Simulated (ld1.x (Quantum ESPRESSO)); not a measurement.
# Pseudopotential generation for Ho: PAW, PBE

Aim: build the potential from the settings below, then test how well it stands in for the atom: other configurations, scattering, ghost states and the plane-wave cutoff that it needs.

Program: ld1.x (Quantum ESPRESSO) 7.5. Reference atom: PBE, scalar-relativistic, spherical and spin-unpolarised. All values are calculated.

## (1) Starting point

Typed settings, in words:

| Property | Result |
| --- | --- |
| element | holmium (Ho, Z = 67) |
| type | PAW |
| frozen core | [Kr] |
| valence charge | 31 |
| reference configuration | 4d10 4f10.5 5s2 5p6 5d0.5 6s2 6p0 |
| partial waves | 5s (bound): rcut 1.75, rcutus 2.00 bohr; 6s (bound): rcut 1.75, rcutus 2.00 bohr; 5p (bound): rcut 2.70, rcutus 3.00 bohr; 6p (bound, empty): rcut 2.70, rcutus 3.00 bohr; 4d (bound): rcut 0.85, rcutus 1.00 bohr; 5d (bound): rcut 0.85, rcutus 1.00 bohr; 4f (bound): rcut 0.75, rcutus 0.90 bohr; 4f channel at 0.2 Ry: rcut 0.75, rcutus 0.90 bohr |
| local potential | all-electron potential smoothed inside 0.80 bohr (lloc = -1) |
| core correction | Bessel-smoothed model core inside 0.70 bohr |
| augmentation charge | PSQ, inside the norm-conserving radii |

## (2) Generating the potential

Ho.in

```
 &input
   title='Ho', zed=67., rel=1, dft='PBE', iswitch=3,
   config='[Xe] 4f10.5 5d0.5 6s2 6p0',
   nld=4, rlderiv=3.25, eminld=-14.0, emaxld=5.0, deld=0.04
 /
 &inputp
   pseudotype=3, lpaw=.true., tm=.true., lloc=-1, rcloc=0.80,
   nlcc=.true., new_core_ps=.true., rcore=0.70,
   which_augfun='PSQ', rmatch_augfun_nc=.true.,
   file_pseudopw='Ho.UPF', file_wfcaegen='ae.wfc', file_wfcncgen='nc.wfc', file_beta='beta', file_chi='chi', file_wfcusgen='us.wfc'
 /
8
5S  1  0   2.00   0.00  1.75  2.00  0.0
6S  2  0   2.00   0.00  1.75  2.00  0.0
5P  2  1   6.00   0.00  2.70  3.00  0.0
6P  3  1   0.00   0.00  2.70  3.00  0.0
4D  3  2  10.00   0.00  0.85  1.00  0.0
5D  4  2   0.50   0.00  0.85  1.00  0.0
4F  4  3  10.50   0.00  0.75  0.90  0.0
4F  4  3   0.00   0.20  0.75  0.90  0.0
 &test
   configts(1)='4d10 4f10.5 5s2 5p6 5d0.5 6s2 6p0'
 /
```

Launch:

```sh
ld1.x < Ho.in > Ho.out
```

The output, Ho.out (without the banner and most projector matrices):

```text
     Program LD1 v.7.5
     --------------------------- All-electron run ----------------------------

     Ho
     scalar relativistic calculation

     atomic number is 67.00
     dft =PBE   lsd =0 sic =0 latt =0  beta=0.20 tr2=1.0E-14
     Exchange-correlation= PBE
                           (   1   4   3   4   0   0   0)
     mesh =1265 r(mesh) =  99.01857 a.u. xmin = -7.00 dx = 0.01250
     1 Ry =  13.60569312 eV, c = 137.03599908

     n l     nl                  e(Ry)          e(Ha)          e(eV)
     1 0     1S 1( 2.00)     -4079.4809     -2039.7404    -55504.1646
     2 0     2S 1( 2.00)      -682.5640      -341.2820     -9286.7560
     2 1     2P 1( 6.00)      -604.6630      -302.3315     -8226.8587
     3 0     3S 1( 2.00)      -152.6679       -76.3340     -2077.1528
     3 1     3P 1( 6.00)      -128.8674       -64.4337     -1753.3299
     4 0     4S 1( 2.00)       -30.3686       -15.1843      -413.1854
     4 1     4P 1( 6.00)       -22.5337       -11.2668      -306.5860
     3 2     3D 1(10.00)       -98.6897       -49.3448     -1342.7413
     5 0     5S 1( 2.00)        -3.8542        -1.9271       -52.4388
     5 1     5P 1( 6.00)        -2.0256        -1.0128       -27.5596
     4 2     4D 1(10.00)       -11.9544        -5.9772      -162.6472
     4 3     4F 1(10.50)        -0.4540        -0.2270        -6.1763
     5 2     5D 1( 0.50)        -0.1208        -0.0604        -1.6439
     6 0     6S 1( 2.00)        -0.3021        -0.1511        -4.1104
     6 1     6P 1( 0.00)        -0.0934        -0.0467        -1.2710

     final scf error:  4.0E-15 reached in  30 iterations

     Etot =  -25232.581460 Ry,  -12616.290730 Ha, -343306.760048 eV

     Ekin =   27292.104383 Ry,   13646.052192 Ha,  371327.996922 eV
     Encl =  -61824.948529 Ry,  -30912.474265 Ha, -841171.277036 eV
     Eh   =    9840.399408 Ry,    4920.199704 Ha,  133885.454548 eV
     Exc  =    -540.136722 Ry,    -270.068361 Ha,   -7348.934481 eV

     normalization and overlap integrals

     s(1S/1S) =  1.000000  <r> =   0.0207  <r2> =    0.0006  r(max) =   0.0132
     s(2S/2S) =  1.000000  <r> =   0.0881  <r2> =    0.0092  r(max) =   0.0749
     s(2P/2P) =  1.000000  <r> =   0.0781  <r2> =    0.0074  r(max) =   0.0605
     s(3S/3S) =  1.000000  <r> =   0.2298  <r2> =    0.0604  r(max) =   0.2113
     s(3P/3P) =  1.000000  <r> =   0.2289  <r2> =    0.0607  r(max) =   0.2086
     s(4S/4S) =  1.000000  <r> =   0.5186  <r2> =    0.3036  r(max) =   0.4821
     s(4P/4P) =  1.000000  <r> =   0.5497  <r2> =    0.3438  r(max) =   0.5068
     s(3D/3D) =  1.000000  <r> =   0.2079  <r2> =    0.0507  r(max) =   0.1687
     s(5S/5S) =  1.000000  <r> =   1.2679  <r2> =    1.8107  r(max) =   1.1278
     s(5P/5P) =  1.000000  <r> =   1.5026  <r2> =    2.5739  r(max) =   1.2941
     s(4D/4D) =  1.000000  <r> =   0.5955  <r2> =    0.4117  r(max) =   0.5196
     s(4F/4F) =  1.000000  <r> =   0.8225  <r2> =    0.9175  r(max) =   0.5196
     s(5D/5D) =  1.000000  <r> =   3.1412  <r2> =   12.6430  r(max) =   1.9794
     s(6S/6S) =  1.000000  <r> =   3.9381  <r2> =   17.6819  r(max) =   3.3461
     s(6P/6P) =  1.000000  <r> =   5.6962  <r2> =   37.6195  r(max) =   4.5736

     ------------------------ End of All-electron run ------------------------

     --------------------- Generating PAW atomic setup --------------------

      Generating local potential from pseudized AE potential:
      Matching radius rcloc =   0.8000

      Local pseudo, rcloc= 0.795 Estimated cut-off energy=    39.22 Ry

      Computing core charge for nlcc:

       r > 0.70 : true rho core
      Core charge pseudized with two Bessel functions
      Integrated core pseudo-charge :  13.50
      Wfc-us  5S rcutus= 2.004  Estimated cut-off energy=    13.65 Ry
      Wfc-us  6S rcutus= 2.004  Estimated cut-off energy=    27.35 Ry
      Wfc-us  5P rcutus= 2.990  Estimated cut-off energy=     9.89 Ry
      Wfc-us  6P rcutus= 2.990  Estimated cut-off energy=    18.58 Ry
      Wfc-us  4D rcutus= 0.995  Estimated cut-off energy=   123.66 Ry
      Wfc-us  5D rcutus= 0.995  Estimated cut-off energy=   217.57 Ry
      Wfc-us  4F rcutus= 0.901  Estimated cut-off energy=   193.12 Ry
      Wfc-us  4F rcutus= 0.901  Estimated cut-off energy=   196.58 Ry

     Required augmentation: PSQ   radius:    3.000000

     Q pseudized with Bessel functions
     Expected ecutrho=    1040.0229 due to l1=  3   l2=  3

     Estimated PAW energy =-1462.351582 Ryd

     The PAW screened D coefficients
    25.08190    11.76649     0.00000     0.00000     0.00000     0.00000
     0.00000     0.00000
    11.76649     5.46218     0.00000     0.00000     0.00000     0.00000
     0.00000     0.00000
     0.00000     0.00000    -0.56687     1.80377     0.00000     0.00000
     0.00000     0.00000
     0.00000     0.00000     1.80377     2.59862     0.00000     0.00000
     0.00000     0.00000
     0.00000     0.00000     0.00000     0.00000    -6.69724     1.13900
     0.00000     0.00000
     0.00000     0.00000     0.00000     0.00000     1.13900    -0.17534
     0.00000     0.00000
     0.00000     0.00000     0.00000     0.00000     0.00000     0.00000
    -3.16958    -1.90427
     0.00000     0.00000     0.00000     0.00000     0.00000     0.00000
    -1.90427    -1.14097

     The PAW descreened D coefficients (US)
     5.39028     1.57944     0.00000     0.00000     0.00000     0.00000
     0.00000     0.00000
     1.57944     1.07781     0.00000     0.00000     0.00000     0.00000
     0.00000     0.00000
     0.00000     0.00000    11.06781    -0.90635     0.00000     0.00000
     0.00000     0.00000
     0.00000     0.00000    -0.90635    -7.50654     0.00000     0.00000
     0.00000     0.00000
     0.00000     0.00000     0.00000     0.00000    18.62221     0.01094
     0.00000     0.00000
     0.00000     0.00000     0.00000     0.00000     0.01094    -6.27346
     0.00000     0.00000
     0.00000     0.00000     0.00000     0.00000     0.00000     0.00000
    13.62876     8.93804
     0.00000     0.00000     0.00000     0.00000     0.00000     0.00000
     8.93804     5.80818

     ------------------- End of pseudopotential generation -------------------

     [... the all-electron block is printed once more ...]


     Computing logarithmic derivative in   3.24325
     Computing logarithmic derivative in   3.24325
     Computing the partial wave expansion
     R is outside the sphere for l=    0 j= 0.00
     R is outside the sphere for l=    0 j= 0.00
     R is outside the sphere for l=    1 j= 0.00
     R is outside the sphere for l=    1 j= 0.00
     R is outside the sphere for l=    2 j= 0.00
     R is outside the sphere for l=    2 j= 0.00
     R is outside the sphere for l=    3 j= 0.00
     R is outside the sphere for l=    3 j= 0.00

     ---------------------- Testing the pseudopotential ----------------------

     Ho
     scalar relativistic calculation

     atomic number is 67.00   valence charge is 31.00
     dft = SLA  PW   PBX  PBC   lsd =0 sic =0 latt =0  beta=0.20 tr2=1.0E-14
     mesh =1265 r(mesh) =  99.01857 xmin = -7.00 dx = 0.01250

     n l     nl             e AE (Ry)        e PS (Ry)    De AE-PS (Ry)
     3 2     4D   1(10.00)      -11.95435      -11.95288       -0.00147
     4 3     4F   1(10.50)       -0.45395       -0.45278       -0.00117
     1 0     5S   1( 2.00)       -3.85418       -3.85360       -0.00058
     2 1     5P   1( 6.00)       -2.02559       -2.02492       -0.00067
     4 2     5D   1( 0.50)       -0.12083       -0.12072       -0.00010
     2 0     6S   1( 2.00)       -0.30211       -0.30202       -0.00009
     3 1     6P   1( 0.00)       -0.09342       -0.09370        0.00028

     eps = 5.8E-15  iter = 17

     Etot =  -25232.581460 Ry,  -12616.290730 Ha, -343306.760048 eV
     Etotps = -1462.351102 Ry,    -731.175551 Ha,  -19896.300327 eV

     Ekin =    1426.952395 Ry,     713.476198 Ha,   19414.676389 eV
     Encl =   -3238.559681 Ry,   -1619.279840 Ha,  -44062.849177 eV
     Ehrt =     889.395456 Ry,     444.697728 Ha,   12100.841646 eV
     Ecxc =    -540.139272 Ry,    -270.069636 Ha,   -7348.969185 eV
     (Ecc =     -47.252910 Ry,     -23.626455 Ha,    -642.908588 eV)

     ---------------------- End of pseudopotential test ----------------------
```

It took 3.1 s on 1 thread of Neoverse-V1, shared host. (Generation and the later configuration tests together.)

All-electron and pseudo partial waves u(r) = r·R(r), from the program's wave files:

```csv
r (bohr),4f AE,4f PS
0.150,0.2598,0.0163
0.300,0.8249,0.1950
0.450,1.0941,0.6029
0.600,1.0972,0.9487
0.750,0.9876,0.9822
0.900,0.8511,0.8511
1.050,0.7209,0.7209
1.200,0.6069,0.6069
1.350,0.5101,0.5101
1.500,0.4291,0.4291
1.650,0.3618,0.3618
1.800,0.3059,0.3059
1.950,0.2595,0.2595
2.100,0.2209,0.2209
2.250,0.1888,0.1888
2.400,0.1620,0.1620
2.550,0.1394,0.1394
2.700,0.1205,0.1205
2.850,0.1045,0.1045
3.000,0.0910,0.0910
3.150,0.0794,0.0794
3.300,0.0696,0.0696
3.450,0.0611,0.0611
3.600,0.0537,0.0537
3.750,0.0473,0.0473
3.900,0.0418,0.0418
```

## (3) Transferability test

Ho.test.in

```
 &input
   title='Ho', zed=67., rel=1, dft='PBE', iswitch=2,
   config='[Xe] 4f10.5 5d0.5 6s2 6p0'
 /
 &test
   file_pseudo='Ho.UPF', nconf=8,
   configts(1)='4d10 4f10.5 5s2 5p6 5d0.5 6s2 6p0',
   configts(2)='4d10 4f11 5s2 5p6 5d0 6s2 6p0',
   configts(3)='4d10 4f11 5s2 5p6 5d0 6s1 6p0',
   configts(4)='4d10 4f11 5s2 5p6 5d0 6s0 6p0',
   configts(5)='4d10 4f11 5s1 5p6 5d0 6s2 6p0',
   configts(6)='4d10 4f12 5s2 5p6 5d0 6s0 6p0',
   configts(7)='4d10 4f11 5s2 5p6 5d0 6s0 6p2',
   configts(8)='4d10 4f11 5s2 5p6 5d0 6s1 6p1'
 /
```

Launch:

```sh
ld1.x < Ho.test.in > Ho.test.out
```

Ho.test.out, the pseudopotential blocks, each with the warnings that came before it:

```text
     ---------------------- Testing the pseudopotential ----------------------

     Ho
     scalar relativistic calculation

     atomic number is 67.00   valence charge is 31.00
     dft =SLA  PW   PBX  PBC   lsd =0 sic =0 latt =0  beta=0.20 tr2=1.0E-14
     mesh =1265 r(mesh) =  99.01857 xmin = -7.00 dx = 0.01250

     n l     nl             e AE (Ry)        e PS (Ry)    De AE-PS (Ry)
     3 2     4D   1(10.00)      -11.95435      -11.95288       -0.00147
     4 3     4F   1(10.50)       -0.45395       -0.45278       -0.00117
     1 0     5S   1( 2.00)       -3.85418       -3.85360       -0.00058
     2 1     5P   1( 6.00)       -2.02559       -2.02492       -0.00067
     4 2     5D   1( 0.50)       -0.12083       -0.12072       -0.00010
     2 0     6S   1( 2.00)       -0.30211       -0.30202       -0.00009
     3 1     6P   1( 0.00)       -0.09342       -0.09370        0.00028

     eps = 5.6E-15  iter = 17

     Etot =  -25232.581459 Ry,  -12616.290730 Ha, -343306.760037 eV
     Etotps = -1462.351102 Ry,    -731.175551 Ha,  -19896.300329 eV

     Ekin =    1426.952395 Ry,     713.476197 Ha,   19414.676382 eV
     Encl =   -3238.559680 Ry,   -1619.279840 Ha,  -44062.849170 eV
     Ehrt =     889.395456 Ry,     444.697728 Ha,   12100.841644 eV
     Ecxc =    -540.139272 Ry,    -270.069636 Ha,   -7348.969185 eV
     (Ecc =     -47.252910 Ry,     -23.626455 Ha,    -642.908588 eV)

     ---------------------- End of pseudopotential test ----------------------

     ---------------------- Testing the pseudopotential ----------------------

     Ho
     [...]
     n l     nl             e AE (Ry)        e PS (Ry)    De AE-PS (Ry)
     3 2     4D   1(10.00)      -11.69754      -11.68548       -0.01207  !
     4 3     4F   1(11.00)       -0.23094       -0.22142       -0.00952  !
     1 0     5S   1( 2.00)       -3.70252       -3.69837       -0.00415
     2 1     5P   1( 6.00)       -1.90109       -1.90820        0.00711  !
     4 2     5D   1( 0.00)       -0.07655       -0.05607       -0.02049  !
     2 0     6S   1( 2.00)       -0.27842       -0.27859        0.00018
     3 1     6P   1( 0.00)       -0.08425       -0.07534       -0.00891  !

     eps = 4.1E-15  iter = 29

     Etot =  -25232.704068 Ry,  -12616.352034 Ha, -343308.428208 eV
     Etotps = -1462.470609 Ry,    -731.235305 Ha,  -19897.926312 eV
     dEtot_ae =      -0.122608 Ry
     dEtot_ps =      -0.119508 Ry,   Delta E=      -0.003101 Ry

     [...]
     ---------------------- End of pseudopotential test ----------------------

     ---------------------- Testing the pseudopotential ----------------------

     Ho
     [...]
     n l     nl             e AE (Ry)        e PS (Ry)    De AE-PS (Ry)
     3 2     4D   1(10.00)      -12.17489      -12.16135       -0.01355  !
     4 3     4F   1(11.00)       -0.70925       -0.69929       -0.00997  !
     1 0     5S   1( 2.00)       -4.18590       -4.18286       -0.00304
     2 1     5P   1( 6.00)       -2.38334       -2.39188        0.00855  !
     4 2     5D   1( 0.00)       -0.49731       -0.46622       -0.03108  !
     2 0     6S   1( 1.00)       -0.65789       -0.65820        0.00031
     3 1     6P   1( 0.00)       -0.40079       -0.38332       -0.01747  !

     eps = 8.7E-15  iter = 28

     Etot =  -25232.240386 Ry,  -12616.120193 Ha, -343302.119493 eV
     Etotps = -1462.006557 Ry,    -731.003279 Ha,  -19891.612564 eV
     dEtot_ae =       0.341074 Ry
     dEtot_ps =       0.344544 Ry,   Delta E=      -0.003471 Ry

     [...]
     ---------------------- End of pseudopotential test ----------------------

     ---------------------- Testing the pseudopotential ----------------------

     Ho
     [...]
     n l     nl             e AE (Ry)        e PS (Ry)    De AE-PS (Ry)
     3 2     4D   1(10.00)      -12.73498      -12.72121       -0.01377  !
     4 3     4F   1(11.00)       -1.26996       -1.26156       -0.00840  !
     1 0     5S   1( 2.00)       -4.75287       -4.75378        0.00091
     2 1     5P   1( 6.00)       -2.94598       -2.95811        0.01213  !
     4 2     5D   1( 0.00)       -0.99377       -0.97383       -0.01994  !
     2 0     6S   1( 0.00)       -1.08035       -1.08182        0.00147
     3 1     6P   1( 0.00)       -0.75086       -0.72000       -0.03086  !

     eps = 3.9E-16  iter = 28

     Etot =  -25231.372311 Ry,  -12615.686156 Ha, -343290.308738 eV
     Etotps = -1461.137436 Ry,    -730.568718 Ha,  -19879.787567 eV
     dEtot_ae =       1.209148 Ry
     dEtot_ps =       1.213666 Ry,   Delta E=      -0.004517 Ry

     [...]
     ---------------------- End of pseudopotential test ----------------------

     Warning: n=2, l=1 expected 0 nodes, found 1
     ---------------------- Testing the pseudopotential ----------------------

     Ho
     [...]
     n l     nl             e AE (Ry)        e PS (Ry)    De AE-PS (Ry)
     3 2     4D   1(10.00)      -12.63524      -12.63110       -0.00414
     4 3     4F   1(11.00)       -1.15344       -1.15598        0.00255
     1 0     5S   1( 1.00)       -4.60459       -4.61576        0.01117  !
     2 1     5P   1( 6.00)       -2.75499       -2.76896        0.01397  !
     4 2     5D   1( 0.00)       -0.71060       -0.71844        0.00784  !
     2 0     6S   1( 2.00)       -0.77712       -0.77881        0.00169
     3 1     6P   1( 0.00)       -0.47426       -0.45710       -0.01716  !

     eps = 1.2E-16  iter = 30

     Etot =  -25228.566064 Ry,  -12614.283032 Ha, -343252.127799 eV
     Etotps = -1458.324672 Ry,    -729.162336 Ha,  -19841.517961 eV
     dEtot_ae =       4.015395 Ry
     dEtot_ps =       4.026430 Ry,   Delta E=      -0.011034 Ry

     [...]
     ---------------------- End of pseudopotential test ----------------------
```

3 tests gave no usable energy difference (4d10 4f12 5s2 5p6 5d0 6s0 6p0; 4d10 4f11 5s2 5p6 5d0 6s0 6p2; 4d10 4f11 5s2 5p6 5d0 6s1 6p1); the test run stopped with "negative rho".

Excitation and ionisation energies from 4d10 4f10.5 5s2 5p6 5d0.5 6s2 6p0, with the error of the potential. A star marks tests that logged a warning.

```csv
valence configuration,charge,ΔE all-electron (eV),error AE − PS (meV)
4d10 4f11 5s2 5p6 5d0 6s2 6p0,0,-1.668,-42
4d10 4f11 5s2 5p6 5d0 6s1 6p0,+1,4.641,-47
4d10 4f11 5s2 5p6 5d0 6s0 6p0,+2,16.451,-61
4d10 4f11 5s1 5p6 5d0 6s2 6p0 *,+1,54.632,-150
```

## (4) Logarithmic derivatives

Taken from the files of the generation run. The phase is arctan(r·u′/u) with u = r·R, unwrapped, with energies in Ry. A pole is an energy at which the radial function vanishes at the test radius. The pseudo phase is shifted by a multiple of π to meet the all-electron one at the reference energy. Levels narrower than the energy grid can be missing from the poles. Left out: s, p, d, where the overlap operator is not positive , so their phases aren't trusted. The last column is the largest difference on the grid between −1 and +1 Ry.

```tsv
channel	radius (bohr)	reference (Ry)	poles AE	poles PS	window around the reference with phases within 0.05 rad (Ry)	largest difference near zero (rad)
f	3.24	-0.45	-0.46, 2.83	-0.46, 2.83	the whole range	0.000
```

Phases (rad) along the scan:

```
E (Ry)    f AE    f PS
-14.00   1.490   1.490
-13.04   1.487   1.487
-12.08   1.484   1.484
-11.12   1.481   1.481
-10.16   1.477   1.477
 -9.20   1.472   1.472
 -8.24   1.467   1.467
 -7.28   1.461   1.461
 -6.32   1.453   1.453
 -5.36   1.444   1.444
 -4.40   1.433   1.433
 -3.44   1.417   1.417
 -2.48   1.395   1.395
 -1.52   1.360   1.360
 -0.56   1.250   1.250
  0.40  -2.006  -2.006
  1.36  -3.517  -3.517
  2.32  -4.599  -4.599
  3.28  -4.786  -4.786
  4.24  -5.031  -5.034
```

## (5) Cutoff and ghost test in a Bessel basis

This step uses the generator's waves and projectors in a separate script. Basis: spherical Bessel functions vanishing at 20 bohr, q² up to the cutoff; potential fixed at the reference.

No cutoffs are read. The overlap operator is not positive in s, p, d (lowest eigenvalue -3835.643), so the test is not defined there. The ghost test is not conclusive.

## (6) Results

```
                                                quantity                                                                                        value
                                                 cutoffs                                                                               not determined
                                            bound ghosts                                                                               not determined
                       largest miss of a reference level                                                                                  20 meV (4d)
                            largest test error (AE − PS)  -150 meV, for 4d10 4f11 5s1 5p6 5d0 6s2 6p0 (this test logged a warning) (3 tests unsolved)
largest phase difference near zero energy, channels read                                                                                    0.000 rad
         lowest eigenvalue of the overlap (Bessel basis)                                                                                -3835.643 (d)
               density cutoff estimated by the generator                                                                                      1040 Ry
```

What this shows: The overlap operator is not positive definite in s, p, d, so a plane-wave run would break down once the basis is large enough. By total energies transferability is fair for so large an energy: the largest error is 150 meV on 54.6 eV, for 4d10 4f11 5s1 5p6 5d0 6s2 6p0. That test lies far up in energy; among those under 40 eV, nearer to bonding, the largest error is 61 meV. The test run broke off, so later configurations gave nothing; the verdict rests on few tests. No cutoffs are read. Ghosts could not be judged. Near zero energy the phases of the channels with partial waves that could be evaluated agree within 0.001 rad. All of this concerns the isolated atom, not yet a solid.
